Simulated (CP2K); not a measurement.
# PM3 run of SnH2ClO (SMILES [O][SnH2][Cl])

Aim: the energy difference between two shapes of SnH2ClO at PM3, from 2 runs. 

The results are computed with CP2K 2026.2.

4 further runs of the same task are left out: 3 that didn't finish, 1 set aside as unsound or not needed.

## 1. The molecule

The species is SnH2ClO (5 atoms), meant as a doublet with charge 0. As SMILES, `[O][SnH2][Cl]`. The shape comes from GFN2-xTB, which is rough for such elements, and wasn't checked as a minimum.

Bond lengths: O1–Sn2 1.789 Å, Sn2–Cl3 2.332 Å, Sn2–H4 1.705 Å, Sn2–H5 1.704 Å. Angles: O1–Sn2–Cl3 106.9°, O1–Sn2–H4 117.8°, O1–Sn2–H5 117.8°, Cl3–Sn2–H4 104.5°, Cl3–Sn2–H5 104.5°, H4–Sn2–H5 104.0°.

## 2. A single-point energy at PM3

File gas.inp:

```
&GLOBAL
   PROJECT gas
   RUN_TYPE ENERGY
   PRINT_LEVEL MEDIUM
&END

&FORCE_EVAL
   METHOD Quickstep
   &DFT
      MULTIPLICITY 2
      UKS T
      # Quickstep
      &QS
         METHOD PM3
         EPS_DEFAULT 1.0E-10
         &SE
            &COULOMB
               CUTOFF [angstrom] 50
               RC_RANGE [angstrom] 0
            &END
            &EXCHANGE
               CUTOFF [angstrom] 50
               RC_RANGE [angstrom] 0
            &END
         &END
      &END
      &POISSON
         PERIODIC NONE
         POISSON_SOLVER ANALYTIC
      &END
      # self-consistent field
      &SCF
         SCF_GUESS ATOMIC
         EPS_SCF 1.0E-07
         MAX_SCF 40
         &OT
            MINIMIZER DIIS
            PRECONDITIONER FULL_ALL
         &END
         &OUTER_SCF
            EPS_SCF 1.0E-07
            MAX_SCF 5
         &END
      &END
      &PRINT
         &MOMENTS
            PERIODIC F
            REFERENCE COM
            MAX_MOMENT 1
         &END
         &MO_CUBES
            NLUMO 5
            NHOMO -1
            WRITE_CUBE F
         &END
         &HIRSHFELD OFF
         &END
      &END
   &END
   # structure
   &SUBSYS
      &CELL
         ABC 19.1 18.7 18.7
         PERIODIC NONE
      &END
      &COORD
         O     -0.458850    -0.401730     1.791250
         Sn     0.107830    -0.113280     0.118830
         Cl    -1.470320     1.268020    -0.901810
         H      0.232880    -1.458450    -0.920890
         H      1.588460     0.705440    -0.087390
      &END
      &TOPOLOGY
         &CENTER_COORDINATES
         &END
      &END
   &END
&END
```

Started as:

```bash
$ OMP_NUM_THREADS=1 cp2k.psmp -i gas.inp -o gas.out
```

What it wrote:

```text
CP2K| version string:                                       CP2K version 2026.2
[...]
 GLOBAL| Method name                                                        CP2K
[...]
 GLOBAL| Run type                                                         ENERGY
[...]
                             - Atoms:                                          5
[...]
                             - Spherical basis functions:                     14
[...]
 Number of electrons:                                                         10
[...]
     1 OT DIIS     0.15E+00    0.0     0.12421289       -24.9016328642 -2.49E+01
[...]
    21 OT DIIS     0.15E+00    0.0     0.00000009       -26.4659799709 -5.36E-12
  *** SCF run converged in    21 steps ***
  Core-core repulsion energy [eV]:                            679.07241056515545
  Core Hamiltonian energy [eV]:                             -1120.86154034552624
  Two-electron integral energy [eV]:                         -556.77362069585911
  Electronic energy [eV]:                                   -1399.24835069345590
  Total energy [eV]:                                         -720.17594012830034
  Atomic reference energy [eV]:                               721.06102410023334
  Heat of formation [kcal/mol]:                                20.41052288712875
[...]
 SE_DIPOLE| Moment [Debye]         -3.02418743       1.95705520      -0.16160712
 SE_DIPOLE| Derivative [a.u.]       0.00000000       0.00000000       0.00000000
 *** WARNING in qs_scf_post_se.F:140 :: Printing of MO cube files not ***
 *** implemented for Semi-Empirical method.                           ***
 ENERGY| Total FORCE_EVAL ( QS ) energy [hartree]            -26.465979970907711
[...]
```

It took 1.6 s on 1 thread of Intel Xeon 6975P-C (Granite Rapids), shared host; peak memory 0.18 GiB.

## 3. The distorted shape, same level

File run.inp:

```
&GLOBAL
    PROJECT_NAME run
    RUN_TYPE ENERGY
    PRINT_LEVEL MEDIUM
&END GLOBAL

&FORCE_EVAL
    METHOD QS
    &DFT
        MULTIPLICITY 2
        SPIN_POLARIZED T
        ! Quickstep
        &QS
            METHOD PM3
            EPS_DEFAULT 1.0E-10
            &SE
                &COULOMB
                    CUTOFF [angstrom] 50
                    RC_RANGE [angstrom] 0
                &END COULOMB
                &EXCHANGE
                    CUTOFF [angstrom] 50
                    RC_RANGE [angstrom] 0
                &END EXCHANGE
            &END SE
        &END QS
        ! isolated system
        &POISSON
            PERIODIC NONE
            POISSON_SOLVER ANALYTIC
        &END POISSON
        ! self-consistent field
        &SCF
            SCF_GUESS ATOMIC
            EPS_SCF 1.0E-07
            MAX_SCF 40
            &OT
                MINIMIZER DIIS
                PRECONDITIONER FULL_ALL
            &END OT
            &OUTER_SCF
                EPS_SCF 1.0E-07
                MAX_SCF 5
            &END OUTER_SCF
        &END SCF
        ! extra output
        &PRINT
            &MOMENTS
                PERIODIC F
                REFERENCE COM
                MAX_MOMENT 1
            &END MOMENTS
            &MO_CUBES
                NLUMO 5
                NHOMO -1
                WRITE_CUBE F
            &END MO_CUBES
            &HIRSHFELD OFF
            &END HIRSHFELD
        &END PRINT
    &END DFT
    ! atoms, cell and kinds
    &SUBSYS
        &CELL
            ABC 18.9 18.7 18.7
            PERIODIC NONE
        &END CELL
        &COORD
            O     -0.430798    -0.332185     1.760259
            Sn    -0.009341    -0.092922     0.091126
            Cl    -1.430804     1.258496    -0.893649
            H      0.260138    -1.407098    -0.884895
            H      1.515944     0.753795    -0.054326
        &END COORD
        &TOPOLOGY
            &CENTER_COORDINATES
            &END CENTER_COORDINATES
        &END TOPOLOGY
    &END SUBSYS
&END FORCE_EVAL
```

Started as:

```bash
$ OMP_NUM_THREADS=1 cp2k.psmp run.inp > run.out
```

What it wrote:

```text
CP2K| version string:                                       CP2K version 2026.2
[...]
 GLOBAL| Method name                                                        CP2K
[...]
 GLOBAL| Run type                                                         ENERGY
[...]
                             - Atoms:                                          5
[...]
                             - Spherical basis functions:                     14
[...]
 Number of electrons:                                                         10
[...]
     1 OT DIIS     0.15E+00    0.0     0.12677358       -24.8289897040 -2.48E+01
[...]
    20 OT DIIS     0.15E+00    0.0     0.00000004       -26.4410524346 -2.15E-11
  *** SCF run converged in    20 steps ***
  Core-core repulsion energy [eV]:                            698.69862118878746
  Core Hamiltonian energy [eV]:                             -1123.73036505787718
  Two-electron integral energy [eV]:                         -588.93176699967557
  Electronic energy [eV]:                                   -1418.19624855771508
  Total energy [eV]:                                         -719.49762736892762
  Atomic reference energy [eV]:                               721.06102410023334
  Heat of formation [kcal/mol]:                                36.05278795896550
[...]
 SE_DIPOLE| Moment [Debye]         -2.37508388       1.94429748       0.05080877
 SE_DIPOLE| Derivative [a.u.]       0.00000000       0.00000000       0.00000000
 *** WARNING in qs_scf_post_se.F:140 :: Printing of MO cube files not ***
 *** implemented for Semi-Empirical method.                           ***
 ENERGY| Total FORCE_EVAL ( QS ) energy [hartree]            -26.441052434588777
[...]
```

It took 1.6 s on 1 thread of Intel Xeon 6975P-C (Granite Rapids), shared host; peak memory 0.18 GiB.

## 4. Summary of results

Level: PM3.

| quantity | value |
| --- | --- |
| first shape: total energy | -26.46598 Eh |
| first shape: dipole moment | 3.61 D |
| first shape: heat of formation | 20.4 kcal/mol |
| distorted shape: total energy | -26.44105 Eh |
| distorted shape: dipole moment | 3.07 D |
| distorted shape: heat of formation | 36.1 kcal/mol |
| energy change with the atoms displaced | 0.678 eV |

In words: With the atoms displaced the energy rises by 0.68 eV (65.4 kJ/mol). The first shape isn't relaxed at this level, so the change isn't measured from a minimum.
